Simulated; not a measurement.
**Pb (sc type): how the settings move a single-point run**

Question: which choices in the input matter for Pb (sc type)?

Method: reference: DFT, PBEsol, all-electron PAW with datasets made for the crystal, scalar-relativistic.

1 further run of the same task is left out (it didn't finish). Runs told in other sessions of the task aren't counted.

## (1) Starting point

The structure is cubic, space group Pm-3m (No. 221). Conventional cell: a = 3.181 Å, b = 3.181 Å, c = 3.181 Å, α = 90.00°, β = 90.00°, γ = 90.00°. Pb (site symmetry m-3m) is surrounded by 6 Pb at 3.18 Å.

Coordinates:

```xyz
1
Lattice="3.1810 0.0000 0.0000 0.0000 3.1810 0.0000 0.0000 0.0000 3.1810" Properties=species:S:1:pos:R:3 pbc="T T T"
Pb    0.0000    0.0000    0.0000
```

## (2) Baseline

input.yaml reads:

```yaml
crystal:
  lattice:
    - [3.181039407, 0.0, 0.0]
    - [0.0, 3.181039407, 0.0]
    - [0.0, 0.0, 3.181039407]
  atoms:
    - { symbol: Pb, position: [0.0, 0.0, 0.0] }
kpoints:
  mp_grid: { grid: [13, 13, 13] }
scf:
  occupations: { method: fermi_dirac, width: 0.05 }
hamiltonian:
  xc: pbesol
  pseudopotentials: { kind: all_electron, datasets: crystal }
output:
  forces: true
  stress: true
  eigenvalues: true
```

Launch:

```console
$ dft run input.yaml --threads 1 --pin off --max-ram 2048MiB --backend cpu --events-out ev --progress --plain --runs-dir out
```

The main lines of its log:

```text
[...]
Basis set: ecut = 260 eV, 305 PW (Γ), exchange–correlation on 36×36×36 points (8 copies of the dense FFT grid, shifted against one another)
[...]
k-points: 84 of 2197
[...]
SCF iter   1: F=—  HF=-567914.994622 eV  |F-HF|=—  |Δ(HF+E_count)|=         —  Δρ=1.24e-2  dr2=5.47e-2  ethr=3.99e-4  ⟨swp⟩=4.5  Hψ=5628  notcnv=0
preconditioner: auto → none  [metal: Δε(μ)=0.088 eV  Ē_g=19.603 eV  σ=0.050 eV  W_gap=0.38  n_scr=6 (ndim 8)  ℏωp=24.5 eV  f_vac=0.000  D(μ)=0.62/eV (n_scr^D=0)  sad-step TF]
SCF iter   2: F=—  HF=-567914.981429 eV  |F-HF|=—  |Δ(HF+E_count)|=   1.32e-2  Δρ=7.93e-3  dr2=2.27e-2  ethr=3.91e-4  ⟨swp⟩=2.3  Hψ=1703  notcnv=0  defer=3
[...]
SCF iter   6: F=—  HF=-567914.972242 eV  |F-HF|=—  |Δ(HF+E_count)|=   1.23e-6  Δρ=7.42e-6  dr2=2.00e-8  ethr=2.99e-9  ⟨swp⟩=3.0  Hψ=2102  notcnv=0
SCF iter   7: F=-567914.972242 eV  HF=-567914.972242 eV  |F-HF|=3.19e-8  |Δ(HF+E_count)|=   1.48e-8  Δρ=8.91e-6  dr2=2.80e-8  ethr=1.43e-10  ⟨swp⟩=3.0  Hψ=2117  notcnv=0
[...]
SCF converged after 7 iterations
Free energy (F): -567914.972242 eV
[...]
E sigma→0 (E₀):  -567914.969753 eV
[...]
Fermi energy:    14.122163 eV
[...]
  P = ⅓ Tr σ = 0.0247 GPa (0.247 kbar)
[...]
```

Wall time 5.7 s (1 thread of Arm Neoverse V1, shared host); peak memory 0.32 GiB.

## (3) Variant: xc revpbe

input.yaml: that of step 2 with these lines changed.

```diff
@@ -12,3 +12,3 @@
 hamiltonian:
-  xc: pbesol
+  xc: revpbe
   pseudopotentials: { kind: all_electron, datasets: crystal }
```

Launch:

```console
$ dft run input.yaml --threads 1 --pin off --max-ram 2048MiB --backend cpu --events-out ev --progress --plain --runs-dir out
```

The log of the run:

```text
hamiltonian.pseudopotentials.datasets: crystal makes datasets for this crystal and solves the spheres of its atoms anew in each pass: cutoff 260.0 eV, the density's 1040.0 eV; for an error of 0.50 meV an atom under PBE, 0.5 meV for the cell; an energy difference from a run of another recipe may be off by several times the error for the cell, under r2SCAN by more, where some 0.1 meV an atom stays at smaller errors; Pb in spheres of 1.376 Å, 14 of its electrons in bands
Engine: dft
Pseudopotentials: kind: all_electron
Pseudopotential: Pb, paw, valence charge 14, recommended cutoff 260 eV (normal), Koelling and Harmon's equation, gaussian nucleus
Functional definition: revPBE
  parameter kappa = 1.245
  parameter beta = 0.06672455060314922
  exchange = pbe_x(kappa = kappa, mu = beta*pi^2/3)
  correlation = pbe_c(beta = beta)
Crystal: 1 atoms, lattice volume = 32.189 Å³
Basis set: ecut = 260 eV, 305 PW (Γ), exchange–correlation on 36×36×36 points (8 copies of the dense FFT grid, shifted against one another)
Bands: 11, of which v1, the nominal top of the filled ones, is band 7 counted from 1 (6 counted from 0)
Symmetry: 48 space group operations
Space group: Pm-3m (ITA 221), of the structure as read, at distance tolerance 3.2e-5 Å
k-points: 84 of 2197
Non-local potential: Pb, projectors of the file, l = 0: 1, l = 1: 1, l = 2: 2
PAW form: soft (Blöchl's): semilocal exchange-correlation on the pseudo side does not see the compensation charge
PAW one-centre angular grid: Pb, 590 points (default); XC on its mesh's 1809 points in the sphere
Initial density: superposition of atomic densities (neutral atoms: chi_scale 0, normalization atom)
Initial wavefunctions: pseudopotential atomic-orbital guess
Functional: x = revpbe(κ = 1.245, μ = 0.2195149727645171), c = pbe(β = 0.06672455060314922)
iter 1 solved again at ethr=2.61e-4 eV; its pass at ethr=1.00e-1 eV (dr2=3.66e-2 eV) is discarded
SCF iter   1: F=—  HF=-568077.253095 eV  |F-HF|=—  |Δ(HF+E_count)|=         —  Δρ=1.05e-2  dr2=3.80e-2  ethr=2.61e-4  ⟨swp⟩=4.6  Hψ=5722  notcnv=0
preconditioner: auto → none  [metal: Δε(μ)=0.080 eV  Ē_g=19.760 eV  σ=0.050 eV  W_gap=0.35  n_scr=6 (ndim 8)  ℏωp=24.5 eV  f_vac=0.000  D(μ)=0.64/eV (n_scr^D=0)  sad-step TF]
SCF iter   2: F=—  HF=-568077.246022 eV  |F-HF|=—  |Δ(HF+E_count)|=   7.07e-3  Δρ=7.01e-3  dr2=1.70e-2  ethr=2.61e-4  ⟨swp⟩=2.1  Hψ=1582  notcnv=0  defer=4
iter 3 solved again at ethr=1.24e-6 eV; its pass at ethr=1.21e-4 eV (dr2=1.74e-4 eV) is discarded
SCF iter   3: F=—  HF=-568077.244368 eV  |F-HF|=—  |Δ(HF+E_count)|=   1.65e-3  Δρ=9.15e-4  dr2=1.75e-4  ethr=1.24e-6  ⟨swp⟩=2.4  Hψ=4224  notcnv=0  defer=2
SCF iter   4: F=—  HF=-568077.244635 eV  |F-HF|=—  |Δ(HF+E_count)|=   2.66e-4  Δρ=3.99e-4  dr2=3.19e-5  ethr=1.24e-6  ⟨swp⟩=3.0  Hψ=1696  notcnv=0
SCF iter   5: F=—  HF=-568077.244717 eV  |F-HF|=—  |Δ(HF+E_count)|=   8.24e-5  Δρ=1.34e-4  dr2=5.41e-6  ethr=2.28e-7  ⟨swp⟩=3.0  Hψ=2115  notcnv=0
SCF iter   6: F=—  HF=-568077.244717 eV  |F-HF|=—  |Δ(HF+E_count)|=   3.58e-7  Δρ=3.09e-5  dr2=4.03e-7  ethr=3.86e-8  ⟨swp⟩=3.0  Hψ=2111  notcnv=0
SCF iter   7: F=—  HF=-568077.244716 eV  |F-HF|=—  |Δ(HF+E_count)|=   3.88e-7  Δρ=2.61e-6  dr2=1.06e-9  ethr=2.88e-9  ⟨swp⟩=3.0  Hψ=2105  notcnv=0
SCF iter   8: F=-568077.244716 eV  HF=-568077.244716 eV  |F-HF|=3.49e-10  |Δ(HF+E_count)|=   4.19e-9  Δρ=6.50e-7  dr2=8.65e-11  ethr=7.55e-12  ⟨swp⟩=3.7  Hψ=1760  notcnv=0
SCF 1 converged in 8 iterations: F = -568077.244716 eV  dr2 = 8.65e-11
  Residual-converged pass: ⟨swp⟩=2.0  Hψ=1366  notcnv=0  max |occ|·‖R‖ = 3.7e-6 eV (tolerance 3.7e-6 eV)  dr2=9.17e-11  dr2_onsite=1.35e-9  max |Δocc| = 1.5e-10
SCF converged after 8 iterations
Free energy (F): -568077.244716 eV
Harris-Foulkes:  -568077.244716 eV  (|F-HF|=3.49e-10)
Internal energy: -568077.239837 eV  (E = F + TS)
E sigma→0 (E₀):  -568077.242277 eV
Entropy (-TS):   -0.004879 eV (-4.879 meV/atom)
Past the cutoff: the bands carry plane waves up to 1.75 times it, of which those up to 1.5 times it add -0.000369 eV an atom, each by itself; the spheres take 0.000616 eV an atom off the energy for waves past 1.75 times it
By the cutoff:   a pressure is off by up to 0.008 GPa (1.2 times the spheres' own share and the shells' term, over an atom's volume, and 0.004 GPa: a bound that held against runs at twice the plane waves)
Past the cutoffs: a stress includes 0.0008 GPa for waves and charges beyond them, in addition to the slope of what the spheres take
In the spheres:  the bands' charges fall short by 1.7e-8 e at most (sound up to 1e-3)
Fermi energy:    14.405258 eV
--- Per-component energies (eV) ---
  The terms above E_closure are by the made datasets' own strengths, without shells solved beside the bands.
--- Forces (eV/Å), atoms counted from 1 ---
  atom   1  Pb    -0.00000000     0.00000000    -0.00000000
  max |Σ_I F_I| component: 2.05e-32 eV/Å
--- Stress (GPa, compression-positive) ---
        3.847259      -0.000000       0.000000
        0.000000       3.847259      -0.000000
       -0.000000      -0.000000       3.847259
  P = ⅓ Tr σ = 3.8473 GPa (38.473 kbar)
--- Band table (eV; the first three rows and the last of 84) ---
  k-point 0: bands = ["-2.9566", "-2.9566", "-2.3053", "-2.3053", "-2.3053", "2.8972", "19.4919", "19.4919", "19.4919", "22.5494"]
  k-point 1: bands = ["-2.9546", "-2.9287", "-2.3156", "-2.3156", "-2.3045", "2.9845", "18.3630", "19.5947", "19.5947", "22.9310"]
  k-point 2: bands = ["-2.9489", "-2.8520", "-2.3440", "-2.3440", "-2.3021", "3.2462", "16.4354", "19.8936", "19.8936", "23.2323"]
  k-point 83: bands = ["-2.6895", "-2.6885", "-2.6885", "-2.0983", "-2.0983", "10.3289", "14.6625", "14.6625", "14.7819", "20.3272"]
```

It took 5.5 s on 1 thread of Arm Neoverse V1, shared host; peak memory 0.32 GiB.

Total energies don't compare across a change of functional; the pressure goes from 0.0 to 3.8 GPa. At this fixed cell a higher pressure means that this functional prefers a larger volume than the reference.

## (4) All runs together

```tsv
run	ending	energy change	pressure (GPa)	gap (eV)	force (eV/Å)	cycles	time
reference	converged	-	0.0	0.00	0.00	7	5.7 s
1: xc revpbe	converged	not comparable	3.8	0.00	0.00	8	5.5 s
```

Residual by cycle in the longest SCF loop of each run; runs are numbered as in the table. The quantity is the density residual dr2, in eV.

```tsv
cycle	reference	run 1
1	0.0547	0.038
2	0.0227	0.017
3	1.3e-4	1.7e-4
4	2.5e-5	3.2e-5
5	4.2e-7	5.4e-6
6	2.0e-8	4.0e-7
7	2.8e-8	1.1e-9
8	-	8.6e-11
```

What this shows: A change of functional puts the total energy on another scale; the pressure goes from 0.0 to 3.8 GPa. At this fixed cell a higher pressure means that this functional prefers a larger volume than the reference.
